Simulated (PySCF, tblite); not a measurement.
# H₈O₃Si₂Ti, a small molecule taken as a stand-in for a surface group (titania monomer): infrared bands, NMR shifts and electronic excitations, part 2 of 2

tblite 0.8.0 and PySCF 2.14.0. Atoms count from 0, parts from 1. The steps go on from the part before.

## 5. Ultraviolet spectrum: B3LYP/def2-SVP

What the job is given:

```
{"job": {"kind": "uv", "xc": "B3LYP", "basis": "def2-SVP", "nstates": 6, "ntriplets": 2, "ip": true}, "charge": 0, "multiplicity": 1}
O     -0.009135     0.788299     2.077427
Ti     0.566135     1.282720     0.544037
O      2.172423     1.868839     0.444886
O     -0.541972     1.832629    -0.639461
Si     0.858077    -0.982409    -0.397669
Si    -1.381500    -1.610821    -0.705236
H     -0.321724     0.663563     2.976117
H      2.889180     2.503675     0.499441
H     -1.290352     2.142170    -1.154146
H      1.541680    -1.227892    -1.715970
H      1.503079    -2.092214     0.390234
H     -1.764313    -3.027715    -0.780869
H     -1.993589    -1.060154    -1.929887
H     -2.227989    -1.080686     0.391097
```

Method: TDDFT B3LYP/def2-SVP, vertical, gas phase, core orbitals frozen in the response.

What it wrote:

```text
coarse grid: 55592 points
cycle   1  E = -1658.2624604394  dE =  3.924e-01  |g| = 1.447e+00  |ddm| = 3.873e+00
cycle   2  E = -1653.5109626159  dE =  4.751e+00  |g| = 5.497e+00  |ddm| = 3.340e+00
cycle   3  E = -1658.4819509094  dE = -4.971e+00  |g| = 8.772e-01  |ddm| = 2.859e+00
cycle   4  E = -1658.6043371256  dE = -1.224e-01  |g| = 4.788e-01  |ddm| = 1.369e+00
cycle   5  E = -1658.6615408271  dE = -5.720e-02  |g| = 6.978e-02  |ddm| = 4.438e-01
cycle   6  E = -1658.6627015169  dE = -1.161e-03  |g| = 2.495e-02  |ddm| = 1.021e-01
cycle   7  E = -1658.6628193851  dE = -1.179e-04  |g| = 1.310e-02  |ddm| = 2.630e-02
cycle   8  E = -1658.6628557448  dE = -3.636e-05  |g| = 2.062e-03  |ddm| = 1.078e-02
cycle   9  E = -1658.6628570034  dE = -1.259e-06  |g| = 4.435e-04  |ddm| = 2.940e-03
final grid: 113712 points
cycle  10  E = -1658.6628985377  dE =  5.533e-08  |g| = 8.645e-04  |ddm| = 2.126e-03
cycle  11  E = -1658.6628973742  dE =  1.163e-06  |g| = 2.390e-03  |ddm| = 2.813e-03
cycle  12  E = -1658.6628987092  dE = -1.335e-06  |g| = 2.607e-04  |ddm| = 2.006e-03
cycle  13  E = -1658.6628987250  dE = -1.582e-08  |g| = 6.725e-05  |ddm| = 2.541e-04
cycle  14  E = -1658.6628987260  dE = -1.002e-09  |g| = 9.341e-06  |ddm| = 6.678e-05
cycle  15  E = -1658.6628987260  dE = -3.729e-11  |g| = 3.162e-06  |ddm| = 1.626e-05
converged SCF energy = -1658.6628987260

Static polarisability (au): isotropic 97.745, principal 81.906 92.781 118.547

Singlet excitations
state   eV       nm        f      main configurations
  1   3.7212    333.2   0.00667   H->L 0.76, H->L+1 0.19
  2   3.7531    330.4   0.00693   H->L+1 0.77, H->L 0.18
  3   5.1500    240.7   0.01017   H->L+4 0.95
  4   5.2170    237.7   0.01221   H->L+5 0.86
  5   5.3004    233.9   0.08006   H->L+2 0.46, H-1->L 0.20, H->L+3 0.14
  6   5.4217    228.7   0.04122   H->L+3 0.82

Triplet excitations (Tamm-Dancoff, eV): 3.2960 3.3360
Vertical ionisation energy (delta-SCF) = 8.3849 eV
```

Run time: 73 s. Hardware: 1 thread of Arm Neoverse N1, shared host; peak memory 0.73 GiB.

Frontier orbitals and where they lie:

| orbital | eV | atoms |
| --- | --- | --- |
| HOMO−3 | -8.72 | Si5 32 %, H11 27 %, O3 14 % |
| HOMO−2 | -8.21 | Si4 29 %, H10 21 %, H9 21 % |
| HOMO−1 | -7.67 | Si4 36 %, Si5 26 %, H9 8 % |
| HOMO | -6.40 | Si4 44 %, Ti1 32 %, Si5 16 % |
| LUMO | -1.18 | Ti1 77 %, O2 10 % |
| LUMO+1 | -1.14 | Ti1 76 %, O3 8 %, O0 7 % |
| LUMO+2 | -0.73 | Ti1 62 %, Si4 20 % |

With each of the 6 states as a Gaussian band of 0.4 eV half-width at 1/e, the curve within the window shown has maxima at 332 nm (ε 550), 233 nm (ε 5,600) L/(mol cm). Beyond the last state computed it falls off for lack of states. The curve at chosen wavelengths:

```json
{"nm": "217", "ε (L/mol/cm)": "2174"}
{"nm": "224", "ε (L/mol/cm)": "4181"}
{"nm": "231", "ε (L/mol/cm)": "5502"}
{"nm": "239", "ε (L/mol/cm)": "5129"}
{"nm": "246", "ε (L/mol/cm)": "3655"}
{"nm": "253", "ε (L/mol/cm)": "2102"}
{"nm": "260", "ε (L/mol/cm)": "1013"}
{"nm": "267", "ε (L/mol/cm)": "423"}
{"nm": "275", "ε (L/mol/cm)": "145"}
{"nm": "282", "ε (L/mol/cm)": "79"}
{"nm": "289", "ε (L/mol/cm)": "93"}
{"nm": "296", "ε (L/mol/cm)": "155"}
{"nm": "303", "ε (L/mol/cm)": "248"}
{"nm": "311", "ε (L/mol/cm)": "369"}
{"nm": "318", "ε (L/mol/cm)": "464"}
{"nm": "325", "ε (L/mol/cm)": "528"}
{"nm": "332", "ε (L/mol/cm)": "550"}
{"nm": "339", "ε (L/mol/cm)": "530"}
{"nm": "347", "ε (L/mol/cm)": "468"}
{"nm": "354", "ε (L/mol/cm)": "393"}
{"nm": "361", "ε (L/mol/cm)": "314"}
{"nm": "368", "ε (L/mol/cm)": "239"}
{"nm": "375", "ε (L/mol/cm)": "175"}
{"nm": "383", "ε (L/mol/cm)": "118"}
{"nm": "390", "ε (L/mol/cm)": "80"}
{"nm": "397", "ε (L/mol/cm)": "53"}
```

Further results of this job:

| property | computed |
| --- | --- |
| dipole moment (D) | 5.05 |
| polarisability (Å³) | 14.48 |
| HOMO–LUMO gap (eV) | 5.22 |
| −ε(HOMO) (eV) | 6.40 |

## 6. NMR shieldings: BLYP/def2-SVP

Settings changed since step 5:

```diff
@@ -1,2 +1,2 @@
-{"job": {"kind": "uv", "xc": "B3LYP", "basis": "def2-SVP", "nstates": 6, "ntriplets": 2, "ip": true}, "charge": 0, "multiplicity": 1}
+{"job": {"kind": "nmr", "xc": "BLYP", "basis": "def2-SVP", "pop": false, "grid": 4}, "charge": 0, "multiplicity": 1}
 O     -0.009135     0.788299     2.077427
```

Method: GIAO BLYP/def2-SVP NMR shielding, non-relativistic, gas phase.

What it wrote:

```text
coarse grid: 55592 points
cycle   1  E = -1658.1162459280  dE =  5.303e-01  |g| = 1.567e+00  |ddm| = 3.973e+00
cycle   2  E = -1650.3936425737  dE =  7.723e+00  |g| = 6.611e+00  |ddm| = 4.329e+00
cycle   3  E = -1658.1313792700  dE = -7.738e+00  |g| = 1.314e+00  |ddm| = 3.811e+00
cycle   4  E = -1658.3013811763  dE = -1.700e-01  |g| = 1.093e+00  |ddm| = 2.360e+00
cycle   5  E = -1658.5574534902  dE = -2.561e-01  |g| = 3.031e-01  |ddm| = 8.038e-01
cycle   6  E = -1658.5723662368  dE = -1.491e-02  |g| = 1.509e-01  |ddm| = 3.070e-01
cycle   7  E = -1658.5778397313  dE = -5.473e-03  |g| = 5.403e-02  |ddm| = 1.390e-01
cycle   8  E = -1658.5784985420  dE = -6.588e-04  |g| = 1.503e-02  |ddm| = 5.248e-02
cycle   9  E = -1658.5785504146  dE = -5.187e-05  |g| = 3.513e-03  |ddm| = 2.106e-02
cycle  10  E = -1658.5785555493  dE = -5.135e-06  |g| = 9.262e-04  |ddm| = 6.614e-03
final grid: 299008 points
cycle  11  E = -1658.5785589315  dE =  8.681e-07  |g| = 2.156e-03  |ddm| = 3.823e-03
cycle  12  E = -1658.5785455082  dE =  1.342e-05  |g| = 7.605e-03  |ddm| = 8.692e-03
cycle  13  E = -1658.5785596293  dE = -1.412e-05  |g| = 1.604e-03  |ddm| = 6.926e-03
cycle  14  E = -1658.5785601533  dE = -5.240e-07  |g| = 3.453e-04  |ddm| = 1.243e-03
cycle  15  E = -1658.5785601817  dE = -2.840e-08  |g| = 7.735e-05  |ddm| = 3.372e-04
cycle  16  E = -1658.5785601832  dE = -1.583e-09  |g| = 1.208e-05  |ddm| = 9.905e-05
cycle  17  E = -1658.5785601833  dE = -6.230e-11  |g| = 2.544e-06  |ddm| = 2.165e-05
converged SCF energy = -1658.5785601833

GIAO shielding tensors (ppm)
atom      isotropic    diamagn.    paramagn.     s11        s22        s33       span
  0 O       65.149     389.410    -324.261   -113.153     44.553    264.047    377.200
  1 Ti    -184.313    1613.972   -1798.285   -311.896   -270.866     29.824    341.720
  2 O       63.726     387.620    -323.894   -103.973     11.724    283.427    387.400
  3 O       62.806     391.057    -328.251   -122.288     56.127    254.578    376.866
  4 Si     484.944     880.723    -395.778    454.432    471.585    528.817     74.385
  5 Si     494.221     879.445    -385.225    466.821    484.128    531.713     64.892
  6 H       27.400      31.737      -4.337     22.640     23.868     35.693     13.053
  7 H       26.783      30.624      -3.841     22.375     23.056     34.918     12.543
  8 H       27.274      32.307      -5.033     21.956     24.873     34.993     13.037
  9 H       28.273      29.206      -0.933     25.713     26.750     32.357      6.644
 10 H       28.189      29.225      -1.036     25.820     26.590     32.158      6.338
 11 H       28.252      29.254      -1.002     25.053     25.774     33.928      8.875
 12 H       28.540      30.487      -1.947     26.219     26.444     32.957      6.738
 13 H       28.421      30.907      -2.486     25.822     26.628     32.812      6.990
```

Wall time 72 s (1 thread of Arm Neoverse N1, shared host); peak memory 0.76 GiB.

In short: σ O3 62.8, O2 63.7, O0 65.1, Ti1 -184, H7 26.78, H8 27.27 ppm.

## 7. Shielding tensors: BP86/STO-3G

Settings changed since step 6:

```diff
@@ -1,2 +1,2 @@
-{"job": {"kind": "nmr", "xc": "BLYP", "basis": "def2-SVP", "pop": false, "grid": 4}, "charge": 0, "multiplicity": 1}
+{"job": {"kind": "nmr", "xc": "BP86", "basis": "STO-3G", "pop": false, "scf": {"conv": 0.1, "max_cycle": 80}}, "charge": 0, "multiplicity": 1}
 O     -0.009135     0.788299     2.077427
```

With the program's defaults for keys left out, this is: GIAO BP86/STO-3G NMR shielding, non-relativistic, gas phase.

What it wrote:

```text
final grid: 113712 points
cycle   1  E = -1640.3597880321  dE = -5.161e-01  |g| = 9.620e-01  |ddm| = 4.570e+00
cycle   2  E = -1639.2302348854  dE =  1.130e+00  |g| = 2.438e+00  |ddm| = 3.443e+00
cycle   3  E = -1640.6117666254  dE = -1.382e+00  |g| = 3.989e-01  |ddm| = 2.473e+00
cycle   4  E = -1640.6738685033  dE = -6.210e-02  |g| = 1.113e-01  |ddm| = 8.083e-01
converged SCF energy = -1640.6738685033

GIAO shielding tensors (ppm)
atom      isotropic    diamagn.    paramagn.     s11        s22        s33       span
  0 O      260.244     384.054    -123.810    175.111    274.294    331.327    156.215
  1 Ti    1131.016    1608.454    -477.438   1113.247   1123.374   1156.427     43.181
  2 O      260.554     380.735    -120.181    182.260    259.391    340.010    157.750
  3 O      258.241     385.145    -126.904    163.018    282.045    329.660    166.642
  4 Si     615.038     873.676    -258.638    549.864    643.702    651.547    101.683
  5 Si     584.302     871.416    -287.114    564.047    575.212    613.646     49.599
  6 H       28.948      29.553      -0.606     21.199     24.567     41.077     19.878
  7 H       28.768      27.872       0.896     20.777     24.475     41.053     20.276
  8 H       28.886      30.507      -1.622     20.886     25.333     40.438     19.551
  9 H       31.463      31.717      -0.253     28.054     28.566     37.769      9.715
 10 H       31.457      31.760      -0.304     28.120     28.495     37.754      9.634
 11 H       31.910      31.233       0.677     28.470     28.537     38.723     10.254
 12 H       32.163      33.376      -1.214     28.463     29.813     38.213      9.750
 13 H       32.201      34.652      -2.451     28.162     30.644     37.798      9.636
```

It took 9.5 s on 1 thread of Arm Neoverse N1, shared host; peak memory 0.64 GiB.

The run ended normally, but its values are not to be used for the molecule: the SCF threshold of 0.1 Eh is far too loose; the basis STO-3G is minimal.

## 8. Side by side: NMR shifts

Shifts (ppm) of some atoms, chosen among heavy atoms and hydrogens apart, with basis size and wall time:

| run | H7 | H6 | O2 | O3 | O0 | Si4 | Si5 | functions | time |
| --- | --- | --- | --- | --- | --- | --- | --- | --- | --- |
| PBE0/pcSseg-1 | 4.70 | 4.05 | 285.7 | 283.6 | 281.3 | -105.7 | -111.5 | 184 | 57 s |
| BLYP/def2-SVP | 5.02 | 4.40 | 278.2 | 279.1 | 276.7 | -96.2 | -105.5 | 149 | 72 s |

## 9. Results

This closing draws on all 2 parts.

```
                                 quantity                                               value
strongest single infrared mode (GFN2-xTB)                                            794 cm⁻¹
    1H shifts against TMS (PBE0/pcSseg-1)  4.70, 4.23, 4.05, 3.80, 3.74, 3.62, 3.55, 3.45 ppm
   17O shifts against H2O (PBE0/pcSseg-1)                             285.7, 283.6, 281.3 ppm
  29Si shifts against TMS (PBE0/pcSseg-1)                                  -105.7, -111.5 ppm
         shieldings of Ti (PBE0/pcSseg-1)                                      Ti1 -270.2 ppm
          lowest singlet (B3LYP/def2-SVP)                         3.72 eV (333 nm), f = 0.007
 brightest single state of those computed                         state 5, 5.30 eV, f = 0.080
                           lowest triplet                                             3.30 eV
        vertical ionisation energy (ΔSCF)                                             8.38 eV
                range of the shift of Si4                                 -105.7 to -96.2 ppm
                                     runs   6, of which 0 failed and 1 ended on unsound input
```

**Reading.** No mode is imaginary at GFN2-xTB; the softest lies at 30 cm⁻¹. At PBE0/pcSseg-1: The largest span, 488 ppm, is at Ti1, where the paramagnetic term is -1880 ppm. The first singlet state (HOMO→LUMO 0.76, HOMO→LUMO+1 0.19) lies at 3.72 eV and is weak; of the 6 states computed, the strongest absorption comes from state 5 at 5.30 eV (the last state computed is bright too, and its partners may lie past the list). The lowest triplet lies 0.43 eV below the lowest singlet (triplets in Tamm-Dancoff, singlets in full TDDFT). The orbital energy would give 6.40 eV for ionisation, ΔSCF gives 8.38 eV. Among the atoms with a shift in every run: Across the 2 runs the shift of Si4 moves most, between -105.7 (PBE0/pcSseg-1) and -96.2 ppm (BLYP/def2-SVP). Tight-binding geometries are rough for metal atoms; that holds for every run here that uses one unrelaxed. A capped cluster stands for the solid here, so long-range fields and strain are missing, and bands or shifts of the capping hydrogens have no counterpart in it.
